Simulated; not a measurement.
# BAs3: candidate structures, part 2 of 3

Which of 2 starting structures gives the lowest energy for BAs3? Each is relaxed alike.

DFT PBE, scalar-relativistic, plane waves, PAW.

## Step 4: Changing settings: preconditioner local_kerker, accuracy high, ecutwfc left out

The input, input.yaml:

```yaml
crystal:
  lattice:
    - [-1.8047192241, 1.8047192241, 5.2709545601]
    - [1.8047192241, -1.8047192241, 5.2709545601]
    - [1.8047192241, 1.8047192241, -5.2709545601]
  atoms:
    - { symbol: B, position: [0.0, 0.0, 0.0] }
    - { symbol: As, position: [0.5, 0.5, 0.0] }
    - { symbol: As, position: [0.25, 0.75, 0.5] }
    - { symbol: As, position: [0.75, 0.25, 0.5] }
kpoints:
  mp_grid: { grid: [16, 16, 16] }
hamiltonian:
  xc: pbe
scf:
  occupations: { method: gaussian, width: 0.1 }
  mixing: { preconditioner: local_kerker }
output:
  forces: true
  eigenvalues: true
  stress: true
accuracy: high
```

Run with:

```sh
$ dft run input.yaml --threads 1 --pin off --max-ram 2560MiB --backend cpu --events-out ev --progress --plain --runs-dir out
```

The program printed, cut to the lines that bear on the results:

```text
Warning: RAYON_NUM_THREADS=1 ignored (pool sized by the plan → 1); use --threads N
[...]
Pseudopotentials: kind: paw
Pseudopotential: B, paw, valence charge 3, recommended cutoff 420 eV (normal), B.paw
Pseudopotential: As, paw, valence charge 15, recommended cutoff 420 eV (normal), As.paw
Functional definition: PBE
[...]
Crystal: 4 atoms, lattice volume = 68.670 Å³
[...]
--- Forces (eV/Å), atoms counted from 1 ---
  atom   1  B      0.00000000     0.00000000     0.00000000
  atom   2  As    -0.00000000     0.00000000     0.00000000
  atom   3  As     0.00000000    -0.00000000     0.00000000
  atom   4  As     0.00000000    -0.00000000     0.00000000
[...]
--- Stress (GPa, compression-positive) ---
       -0.003631       0.000000       0.000000
        0.000000      -0.003631      -0.000000
        0.000000      -0.000000       0.013189
  P = ⅓ Tr σ = 0.0020 GPa (0.020 kbar)
--- Band table (eV; the first three rows and the last of 349) ---
[...]
```

Run time: 41 s. Hardware: 1 thread of Arm Neoverse V2, shared host; peak memory 0.7 GiB.

| run | ending | energy change | pressure (GPa) | gap (eV) | force (eV/Å) | cycles | time |
| --- | --- | --- | --- | --- | --- | --- | --- |
| step 3 | converged | 0 | 0.0 | 0.00 | 0.00 | - | 9.3 min |
| variant | converged | 0.0 meV/atom | 0.0 | 0.00 | 0.00 | 9 | 41 s |

The changed input (mixing and accuracy level) leaves the energy the same to the digits printed.

## Step 5: Candidate B: Cu3Pd type (P4/mmm, No. 123)

It takes space group P4/mmm (No. 123, tetragonal). Conventional cell: a = 4.052 Å, b = 4.052 Å, c = 4.010 Å, α = 90.00°, β = 90.00°, γ = 90.00°. Around B (site symmetry 4/mmm) lie 12 As at 2.85 to 2.87 Å. Around As (site symmetry mmm) lie 4 B at 2.85 Å and 8 As at 2.85 to 2.87 Å. As (site symmetry 4/mmm) is surrounded by 8 As at 2.85 Å and 4 B at 2.87 Å.

```
B As
1.0
     4.05196    0.00000    0.00000
     0.00000    4.05196    0.00000
     0.00000    0.00000    4.01032
B As
1 3
Cartesian
  0.0000 0.0000 0.0000
  0.0000 2.0260 2.0052
  2.0260 0.0000 2.0052
  2.0260 2.0260 0.0000
```

## Step 6: Quick check of gap, pressure and forces (candidate B)

The input, input.yaml:

```yaml
crystal:
  lattice:
    - [4.0519647962, 0.0, 0.0]
    - [0.0, 4.0519647962, 0.0]
    - [0.0, 0.0, 4.0103162535]
  atoms:
    - { symbol: B, position: [0.0, 0.0, 0.0] }
    - { symbol: As, position: [0.0, 0.5, 0.5] }
    - { symbol: As, position: [0.5, 0.0, 0.5] }
    - { symbol: As, position: [0.5, 0.5, 0.0] }
basis:
  ecutwfc: 420
kpoints:
  mp_grid: { grid: [4, 4, 4] }
hamiltonian:
  xc: pbe
scf:
  occupations: { method: gaussian, width: 0.1 }
  lower_state_search: "off"
output:
  forces: true
  stress: true
  eigenvalues: true
```

Run with:

```sh
$ dft run input.yaml --threads 1 --pin off --max-ram 2560MiB --backend cpu --events-out ev --progress --plain --runs-dir out
```

The program printed, cut to the lines that bear on the results:

```text
[...]
SCF converged after 8 iterations
Free energy (F): -14719.369387 eV
[...]
E sigma→0 (E₀):  -14719.353531 eV
Entropy (-TS):   -0.031712 eV (-7.928 meV/atom)
Fermi energy:    12.061423 eV
[...]
--- Forces (eV/Å), atoms counted from 1 ---
  atom   1  B     -0.00000000     0.00000000     0.00000000
  atom   2  As     0.00000000    -0.00000000     0.00000000
  atom   3  As    -0.00000000    -0.00000000     0.00000000
  atom   4  As     0.00000000    -0.00000000     0.00000000
[...]
--- Stress (GPa, compression-positive) ---
        2.547364       0.000000       0.000000
        0.000000       2.547364       0.000000
        0.000000       0.000000      -0.927404
  P = ⅓ Tr σ = 1.3891 GPa (13.891 kbar)
--- Band table (eV; the first three rows and the last of 18) ---
[...]
```

Run time: 2.4 s. Hardware: 1 thread of Arm Neoverse V2, shared host; peak memory 0.32 GiB.

From the probe: pressure 1.4 GPa, largest force 0.00 eV/Å, gap on this mesh none (metal). By this gap the next run takes a mesh of 12×12×12.

## Step 7: Full relaxation (candidate B)

Changes to input.yaml since step 6:

```diff
@@ -13,3 +13,3 @@
 kpoints:
-  mp_grid: { grid: [4, 4, 4] }
+  mp_grid: { grid: [12, 12, 12] }
 hamiltonian:
@@ -18,3 +18,2 @@
   occupations: { method: gaussian, width: 0.1 }
-  lower_state_search: "off"
 output:
@@ -23 +22,6 @@
   eigenvalues: true
+relax:
+  adjacent_minimum: "off"
+  f_tol: 0.01
+  max_steps: 80
+  cell: { stress_tol: 0.05 }
```

Run with:

```sh
$ dft run input.yaml --threads 1 --pin off --max-ram 2560MiB --backend cpu --events-out ev --progress --plain --runs-dir out
```

The program printed:

```text
Warning: RAYON_NUM_THREADS=1 ignored (pool sized by the plan → 1); use --threads N
[... 9 set-up lines as earlier in the session ...]
Crystal: 4 atoms, lattice volume = 65.843 Å³
Basis set: ecut = 420 eV, 1309 PW (Γ), exchange–correlation on 60×60×54 points (8 copies of the dense FFT grid, shifted against one another)
Bands: 29, of which v1, the nominal top of the filled ones, is band 24 counted from 1 (23 counted from 0)
[... 1 set-up line as earlier in the session ...]
Space group: P4/mmm (ITA 123), of the structure as read, at distance tolerance 4.0e-5 Å
k-points: 196 of 1728
[... 8 set-up lines as earlier in the session ...]
SCF iter   1: F=—  HF=-14719.627862 eV  |F-HF|=—  |Δ(HF+E_count)|=         —  Δρ=2.86e-3  dr2=5.67e-3  ethr=1.77e-3  ⟨swp⟩=5.4  Hψ=21457  notcnv=0
preconditioner: auto → Kerker (q_TF=auto, 2.588 Å⁻¹)  [metal: Δε(μ)=0.025 eV  Ē_g=8.303 eV  σ=0.100 eV  W_gap=0.14  n_scr=18 (ndim 8)  ℏωp=19.4 eV  f_vac=0.000  D(μ)=2.12/eV (n_scr^D=18)]
SCF iter   2: F=—  HF=-14719.626990 eV  |F-HF|=—  |Δ(HF+E_count)|=   8.72e-4  Δρ=1.62e-3  dr2=1.79e-3  ethr=1.18e-5  ⟨swp⟩=2.3  Hψ=11928  notcnv=0
SCF iter   3: F=—  HF=-14719.626773 eV  |F-HF|=—  |Δ(HF+E_count)|=   2.18e-4  Δρ=5.17e-4  dr2=2.43e-4  ethr=3.74e-6  ⟨swp⟩=2.4  Hψ=10338  notcnv=0
SCF iter   4: F=—  HF=-14719.626636 eV  |F-HF|=—  |Δ(HF+E_count)|=   1.37e-4  Δρ=1.55e-4  dr2=2.36e-5  ethr=5.07e-7  ⟨swp⟩=2.0  Hψ=10284  notcnv=0
SCF iter   5: F=—  HF=-14719.626625 eV  |F-HF|=—  |Δ(HF+E_count)|=   1.06e-5  Δρ=4.88e-5  dr2=1.40e-6  ethr=4.92e-8  ⟨swp⟩=2.0  Hψ=10232  notcnv=0
SCF iter   6: F=—  HF=-14719.626625 eV  |F-HF|=—  |Δ(HF+E_count)|=   2.52e-7  Δρ=1.00e-5  dr2=7.11e-8  ethr=2.08e-10  ⟨swp⟩=3.8  Hψ=23336  notcnv=0
SCF iter   7: F=-14719.626625 eV  HF=-14719.626625 eV  |F-HF|=1.17e-8  |Δ(HF+E_count)|=   5.83e-8  Δρ=2.95e-6  dr2=6.66e-9  ethr=1.48e-10  ⟨swp⟩=4.0  Hψ=20370  notcnv=0
SCF 1 converged in 7 iterations: F = -14719.626625 eV  dr2 = 6.66e-9
relax step   1: F+E_penalty+E_count = -14719.62662513 eV  Δ(F+E_penalty+E_count) = +0.000e0 eV  max|allowed force component| = 2.514e-30 eV/Å  Δτ_max = 0.0000 Å  P = +1.930 GPa  Ω = 65.843 Å³  (7 SCF iters, dr2 threshold 1.00e-7 eV, accepted)
Crystal: 4 atoms, lattice volume = 68.652 Å³
Basis set: ecut = 420 eV, 1357 PW (Γ), exchange–correlation on 60×60×54 points (8 copies of the dense FFT grid, shifted against one another)
[... 2 set-up lines as earlier in the session ...]
iter 1 solved again at ethr=1.30e-5 eV; its pass at ethr=3.10e-3 eV (dr2=6.26e-3 eV) is discarded
SCF iter   1: F=—  HF=-14719.632485 eV  |F-HF|=—  |Δ(HF+E_count)|=         —  Δρ=1.92e-3  dr2=6.29e-3  ethr=1.30e-5  ⟨swp⟩=1.1  Hψ=28921  notcnv=0
preconditioner: auto → Kerker (q_TF=auto, 2.570 Å⁻¹)  [metal: Δε(μ)=0.016 eV  Ē_g=8.096 eV  σ=0.100 eV  W_gap=0.09  n_scr=18 (ndim 8)  ℏωp=19.0 eV  f_vac=0.000  D(μ)=1.92/eV (n_scr^D=18)]
SCF iter   2: F=—  HF=-14719.631319 eV  |F-HF|=—  |Δ(HF+E_count)|=   1.17e-3  Δρ=7.34e-4  dr2=8.86e-4  ethr=1.30e-5  ⟨swp⟩=2.0  Hψ=6138  notcnv=0
SCF iter   3: F=—  HF=-14719.631174 eV  |F-HF|=—  |Δ(HF+E_count)|=   1.45e-4  Δρ=1.94e-4  dr2=2.15e-5  ethr=1.85e-6  ⟨swp⟩=2.0  Hψ=6564  notcnv=0
SCF iter   4: F=—  HF=-14719.631190 eV  |F-HF|=—  |Δ(HF+E_count)|=   1.61e-5  Δρ=7.51e-5  dr2=3.48e-6  ethr=4.47e-8  ⟨swp⟩=2.0  Hψ=10347  notcnv=0
SCF iter   5: F=-14719.631188 eV  HF=-14719.631188 eV  |F-HF|=1.49e-8  |Δ(HF+E_count)|=   1.70e-6  Δρ=2.20e-5  dr2=3.59e-7  ethr=8.33e-10  ⟨swp⟩=2.7  Hψ=22039  notcnv=0
the search or the solves at the SCF's close seem to have found levels that the self-consistency loop had missed (the run counts 5). By its estimate they hold under 1e-12 electrons; where the run keeps them, the occupations were computed again with them
SCF 2 converged in 5 iterations: F = -14719.631188 eV  dr2 = 3.59e-7
relax step   2: F+E_penalty+E_count = -14719.63118838 eV  Δ(F+E_penalty+E_count) = -4.563e-3 eV  max|allowed force component| = 9.861e-31 eV/Å  Δτ_max = 0.0000 Å  P = -1.362 GPa  Ω = 68.652 Å³  energy of the carried Pulay correction = -6.951e-4 eV  (5 SCF iters, dr2 threshold 4.00e-7 eV, accepted)
Crystal: 4 atoms, lattice volume = 67.519 Å³
Basis set: ecut = 420 eV, 1341 PW (Γ), exchange–correlation on 60×60×54 points (8 copies of the dense FFT grid, shifted against one another)
iter 1 solved again at ethr=2.23e-6 eV; its pass at ethr=3.10e-3 eV (dr2=1.07e-3 eV) is discarded
SCF iter   1: F=—  HF=-14719.637569 eV  |F-HF|=—  |Δ(HF+E_count)|=         —  Δρ=8.20e-4  dr2=1.11e-3  ethr=2.23e-6  ⟨swp⟩=2.0  Hψ=28229  notcnv=0
preconditioner: auto → Kerker (q_TF=auto, 2.577 Å⁻¹)  [metal: Δε(μ)=0.006 eV  Ē_g=8.169 eV  σ=0.100 eV  W_gap=0.03  n_scr=18 (ndim 8)  ℏωp=19.2 eV  f_vac=0.000  D(μ)=2.01/eV (n_scr^D=18)]
SCF iter   2: F=—  HF=-14719.637364 eV  |F-HF|=—  |Δ(HF+E_count)|=   2.05e-4  Δρ=3.07e-4  dr2=1.51e-4  ethr=2.23e-6  ⟨swp⟩=2.0  Hψ=6152  notcnv=0
SCF iter   3: F=—  HF=-14719.637344 eV  |F-HF|=—  |Δ(HF+E_count)|=   2.00e-5  Δρ=7.67e-5  dr2=3.19e-6  ethr=3.14e-7  ⟨swp⟩=2.0  Hψ=6627  notcnv=0
SCF iter   4: F=—  HF=-14719.637345 eV  |F-HF|=—  |Δ(HF+E_count)|=   8.74e-7  Δρ=2.15e-5  dr2=2.92e-7  ethr=8.33e-10  ⟨swp⟩=5.2  Hψ=25075  notcnv=0
SCF iter   5: F=-14719.637344 eV  HF=-14719.637344 eV  |F-HF|=2.92e-9  |Δ(HF+E_count)|=   2.83e-7  Δρ=7.63e-6  dr2=4.45e-8  ethr=6.09e-10  ⟨swp⟩=4.1  Hψ=19698  notcnv=0
SCF 3 converged in 5 iterations: F = -14719.637344 eV  dr2 = 4.45e-8
relax step   3: F+E_penalty+E_count = -14719.63734448 eV  Δ(F+E_penalty+E_count) = -6.156e-3 eV  max|allowed force component| = 5.423e-31 eV/Å  Δτ_max = 0.0000 Å  P = -0.144 GPa  Ω = 67.519 Å³  energy of the carried Pulay correction = -4.186e-4 eV  (5 SCF iters, dr2 threshold 4.00e-7 eV, accepted)
[... from here on, the SCF cycles and remarks between the steps are left out ...]
relax step   4: F+E_penalty+E_count = -14719.64001542 eV  Δ(F+E_penalty+E_count) = -2.671e-3 eV  max|allowed force component| = 7.396e-30 eV/Å  Δτ_max = 0.0000 Å  P = +0.128 GPa  Ω = 67.229 Å³  energy of the carried Pulay correction = -3.472e-4 eV  (5 SCF iters, dr2 threshold 4.00e-7 eV, accepted)
relax step   5: F+E_penalty+E_count = -14719.64424812 eV  Δ(F+E_penalty+E_count) = -4.233e-3 eV  max|allowed force component| = 1.381e-30 eV/Å  Δτ_max = 0.0000 Å  P = +0.175 GPa  Ω = 67.128 Å³  energy of the carried Pulay correction = -3.228e-4 eV  (4 SCF iters, dr2 threshold 4.00e-7 eV, accepted)
relax step   6: F+E_penalty+E_count = -14719.67317358 eV  Δ(F+E_penalty+E_count) = -2.893e-2 eV  max|allowed force component| = 2.367e-30 eV/Å  Δτ_max = 0.0000 Å  P = +0.212 GPa  Ω = 66.833 Å³  energy of the carried Pulay correction = -2.516e-4 eV  (6 SCF iters, dr2 threshold 4.00e-7 eV, accepted)
relax step   7: F+E_penalty+E_count = -14719.74049349 eV  Δ(F+E_penalty+E_count) = -6.732e-2 eV  max|allowed force component| = 4.881e-30 eV/Å  Δτ_max = 0.0000 Å  P = +0.262 GPa  Ω = 66.379 Å³  energy of the carried Pulay correction = -1.409e-4 eV  (6 SCF iters, dr2 threshold 4.00e-7 eV, accepted)
relax step   8: F+E_penalty+E_count = -14719.83236677 eV  Δ(F+E_penalty+E_count) = -9.187e-2 eV  max|allowed force component| = 1.676e-30 eV/Å  Δτ_max = 0.0000 Å  P = +0.357 GPa  Ω = 65.744 Å³  energy of the carried Pulay correction = +1.617e-5 eV  (6 SCF iters, dr2 threshold 4.00e-7 eV, accepted)
relax step   9: F+E_penalty+E_count = -14719.86872021 eV  Δ(F+E_penalty+E_count) = -3.635e-2 eV  max|allowed force component| = 4.536e-30 eV/Å  Δτ_max = 0.0000 Å  P = +0.619 GPa  Ω = 64.956 Å³  energy of the carried Pulay correction = +2.140e-4 eV  (6 SCF iters, dr2 threshold 4.00e-7 eV, accepted)
relax step  10: F+E_penalty+E_count = -14719.87010059 eV  Δ(F+E_penalty+E_count) = -1.380e-3 eV  max|allowed force component| = 1.065e-29 eV/Å  Δτ_max = 0.0000 Å  P = -0.157 GPa  Ω = 65.600 Å³  energy of the carried Pulay correction = +5.029e-5 eV  (5 SCF iters, dr2 threshold 4.00e-7 eV, accepted)
relax step  11: F+E_penalty+E_count = -14719.87022444 eV  Δ(F+E_penalty+E_count) = -1.239e-4 eV  max|allowed force component| = 6.705e-30 eV/Å  Δτ_max = 0.0000 Å  P = -0.024 GPa  Ω = 65.509 Å³  energy of the carried Pulay correction = +7.353e-5 eV  (4 SCF iters, dr2 threshold 9.85e-8 eV, accepted)
relax step  12: F+E_penalty+E_count = -14719.87758984 eV  Δ(F+E_penalty+E_count) = -7.365e-3 eV  max|allowed force component| = 6.804e-30 eV/Å  Δτ_max = 0.0000 Å  P = +0.156 GPa  Ω = 65.509 Å³  stress off target by 2.40e-1 GPa  SCF on the basis re-selected at this cell (its energy is not comparable with the rows above)  (6 SCF iters)
relax step  13: F+E_penalty+E_count = -14719.87789418 eV  Δ(F+E_penalty+E_count) = -3.043e-4 eV  max|allowed force component| = 8.875e-31 eV/Å  Δτ_max = 0.0000 Å  P = -0.001 GPa  Ω = 65.603 Å³  energy of the carried Pulay correction = -2.756e-5 eV  (5 SCF iters, dr2 threshold 1.44e-7 eV, accepted)
Basis set: ecut = 420 eV, 1275 PW (Γ), exchange–correlation on 64×64×48 points (8 copies of the dense FFT grid, shifted against one another)
iter 1 solved again at ethr=2.20e-8 eV; its pass at ethr=3.10e-3 eV (dr2=1.06e-5 eV) is discarded
SCF iter   1: F=—  HF=-14719.877892 eV  |F-HF|=—  |Δ(HF+E_count)|=         —  Δρ=7.15e-6  dr2=8.61e-9  ethr=2.20e-8  ⟨swp⟩=2.9  Hψ=34658  notcnv=0
SCF iter   2: F=—  HF=-14719.877922 eV  |F-HF|=—  |Δ(HF+E_count)|=   2.98e-5  Δρ=3.95e-6  dr2=3.58e-9  ethr=1.79e-11  ⟨swp⟩=2.0  Hψ=10405  notcnv=0
SCF iter   3: F=—  HF=-14719.877922 eV  |F-HF|=—  |Δ(HF+E_count)|=   1.81e-8  Δρ=7.89e-7  dr2=4.54e-10  ethr=7.47e-12  ⟨swp⟩=2.0  Hψ=7082  notcnv=0
SCF iter   4: F=-14719.877922 eV  HF=-14719.877922 eV  |F-HF|=5.64e-11  |Δ(HF+E_count)|=  4.73e-11  Δρ=2.75e-7  dr2=3.13e-11  ethr=1.00e-12  ⟨swp⟩=2.9  Hψ=22069  notcnv=0
SCF 14 converged in 4 iterations: F = -14719.877922 eV  dr2 = 3.13e-11
relax step  14: F+E_penalty+E_count = -14719.87792179 eV  Δ(F+E_penalty+E_count) = -2.761e-5 eV  max|allowed force component| = 9.368e-31 eV/Å  Δτ_max = 0.0000 Å  P = -0.000 GPa  Ω = 65.603 Å³  stress off target by 2.22e-2 GPa  SCF on the basis re-selected at this cell (its energy is not comparable with the rows above)  (4 SCF iters)
basis re-selected at this cell: Δ(F+E_penalty+E_count) = -2.761e-5 eV, ΔP = +0.000 GPa vs the last step (what re-selecting the basis moved, of the pressure what is left beyond the Pulay correction that the steps carried, after the strain that the cell walked since its last selection, with what the two solves' SCF thresholds leave and, on support functions, any second-order correction that the steps lacked; it is no measure of the basis error at this ecutwfc). The dense FFT grid was sized anew with the basis: this SCF ran on 32×32×24 points, the steps before it on 30×30×24, so part of this shift can come from that change (see relax.cell in the input reference). This SCF's stress stands 2.22e-2 GPa from its target on what of the cell is left free (relax.cell.stress_tol is 5.00e-2 GPa) and its largest allowed force component is 9.37e-31 eV/Å (relax.f_tol is 1.00e-2 eV/Å): within both
SCF converged after 4 iterations
Free energy (F): -14719.877922 eV
Harris-Foulkes:  -14719.877922 eV  (|F-HF|=5.64e-11)
Internal energy: -14719.867057 eV  (E = F + TS)
E sigma→0 (E₀):  -14719.872489 eV
Entropy (-TS):   -0.010865 eV (-2.716 meV/atom)
Fermi energy:    11.924619 eV
--- Per-component energies (eV) ---
  E_band       = -620.257026
  E_kinetic    = 343.496557
  E_local      = -4798.504197  (includes V_loc(G=0)·N_el)
  E_nonlocal   = -1997.665066
  E_hartree    = 2703.427053
  E_xc         = -267.228024
  E_vxc        = -272.466963  (∫ρ·V_xc dr)
  E_paw        = -5581.079223  (= ΣΔE_a)
  E_vpaw       = 698.028566  (= ΣTr[D̂ρ^β])
  E_aug_tail   = 0.000019  (compensation charges beyond the density's cutoff)
  E_ewald      = -5122.314176
  E_smearing   = -0.010865  (= −TS)
  E_closure    = 0.000000  (closes the sum)
  Σ components = -14719.877922   (vs F -14719.877922, Δ=0.00e0)
--- Forces (eV/Å), atoms counted from 1 ---
  atom   1  B      0.00000000    -0.00000000     0.00000000
  atom   2  As     0.00000000     0.00000000     0.00000000
  atom   3  As     0.00000000     0.00000000     0.00000000
  atom   4  As    -0.00000000     0.00000000     0.00000000
  max |Σ_I F_I| component: 9.86e-31 eV/Å
--- Stress (GPa, compression-positive) ---
        0.010535       0.000000       0.000000
        0.000000       0.010535       0.000000
        0.000000       0.000000      -0.022243
  P = ⅓ Tr σ = -0.0004 GPa (-0.004 kbar)
--- Band table (eV; the first three rows and the last of 196) ---
  k-point 0: bands = ["-24.2851", "-24.2851", "-24.2757", "-24.2696", "-24.2627", "-24.2527", "-24.2480", "-24.2347", "-24.2345", "-24.2345", "-24.2071", "-24.2053", "-24.1954", "-24.1793", "-24.1793", "-3.3552", "1.8833", "3.6984", "5.4784", "5.4784", "8.7311", "9.9987", "10.6308", "10.6308", "14.7196", "14.8846", "16.2802", "16.5905", "17.1563"]
  k-point 1: bands = ["-24.2839", "-24.2839", "-24.2744", "-24.2691", "-24.2616", "-24.2518", "-24.2476", "-24.2347", "-24.2347", "-24.2346", "-24.2075", "-24.2050", "-24.1963", "-24.1812", "-24.1812", "-3.2618", "1.9545", "3.6998", "5.5782", "5.5782", "8.0091", "10.4104", "10.7219", "10.7219", "14.0873", "14.4009", "16.3896", "16.3896", "16.6846"]
  k-point 2: bands = ["-24.2805", "-24.2805", "-24.2708", "-24.2678", "-24.2587", "-24.2490", "-24.2464", "-24.2355", "-24.2355", "-24.2346", "-24.2087", "-24.2041", "-24.1990", "-24.1866", "-24.1866", "-2.9824", "2.1618", "3.6178", "5.8768", "5.8768", "6.8977", "10.9301", "10.9933", "10.9933", "12.7594", "13.3110", "14.8674", "14.8674", "16.9668"]
  k-point 195: bands = ["-24.2921", "-24.2787", "-24.2787", "-24.2628", "-24.2503", "-24.2493", "-24.2493", "-24.2360", "-24.2329", "-24.2329", "-24.2064", "-24.2001", "-24.1895", "-24.1895", "-24.1801", "1.5051", "1.7355", "1.7355", "4.5515", "5.5023", "5.5023", "6.4881", "6.6501", "14.6231", "15.0559", "15.0559", "15.3056", "17.3931", "17.4935"]
--- Relaxed structure (12 steps of the walk, 12 accepted, 2 SCFs on fresh bases) ---
  F+E_penalty+E_count = -14719.87792179 eV   max|allowed force component| = 9.368e-31 eV/Å   (the final SCF, on the basis selected at the relaxed cell)
  cell:  # Å, volume = 65.6031 Å³
    - [4.5003877034202375, -1.5460593194766322e-33, 0.0]
    - [-1.5460593194766322e-33, 4.5003877034202375, 0.0]
    - [0.0, 0.0, 3.239100589736679]
  atoms:
    - { symbol: B, position: [2.8947017457551715e-36, -1.92393862976562e-36, 0.0] }
    - { symbol: As, position: [1.0069718186909197e-35, 0.5, 0.5] }
    - { symbol: As, position: [0.5, 1.0489100907731784e-36, 0.5] }
    - { symbol: As, position: [0.5, 0.5, 0.0] }
```

Run time: 4.9 min. Hardware: 1 thread of Arm Neoverse V2, shared host; peak memory 0.54 GiB.

Relaxation path:

| step | energy from step 1 (eV/cell) | largest force component (eV/Å) | pressure (GPa) | volume (Å³) |
| --- | --- | --- | --- | --- |
| 1 | 0.0000 | 0.0000 | 1.93 | 65.84 |
| 2 | -0.0046 | 0.0000 | -1.36 | 68.65 |
| 3 | -0.0107 | 0.0000 | -0.14 | 67.52 |
| 4 | -0.0134 | 0.0000 | 0.13 | 67.23 |
| 5 | -0.0176 | 0.0000 | 0.18 | 67.13 |
| 6 | -0.0465 | 0.0000 | 0.21 | 66.83 |
| 7 | -0.1139 | 0.0000 | 0.26 | 66.38 |
| 8 | -0.2057 | 0.0000 | 0.36 | 65.74 |
| 9 | -0.2421 | 0.0000 | 0.62 | 64.96 |
| 10 | -0.2435 | 0.0000 | -0.16 | 65.60 |
| 11 | -0.2436 | 0.0000 | -0.02 | 65.51 |
| 12 | -0.2510 | 0.0000 | 0.16 | 65.51 |
| 13 | -0.2513 | 0.0000 | 0.00 | 65.60 |
| 14 | -0.2513 | 0.0000 | 0.00 | 65.60 |

Step 1 is the start. Steps 12, 14 each repeat the geometry before them on a plane-wave basis chosen anew, so the energy can jump there without any move.

|  | before | after | change |
| --- | --- | --- | --- |
| a (Å) | 4.052 | 4.500 | +11.1 % |
| b (Å) | 4.052 | 4.500 | +11.1 % |
| c (Å) | 4.010 | 3.239 | -19.2 % |
| volume (Å³/atom) | 16.46 | 16.40 | -0.4 % |
| shortest distance (Å) | 2.850 | 2.772 | -2.7 % |
| space group (0.01 Å) | P4/mmm | P4/mmm | same |

The run keeps the 16 symmetry operations of the start, so it could not have lowered the symmetry.

(Part 2 of 3 ends here.)
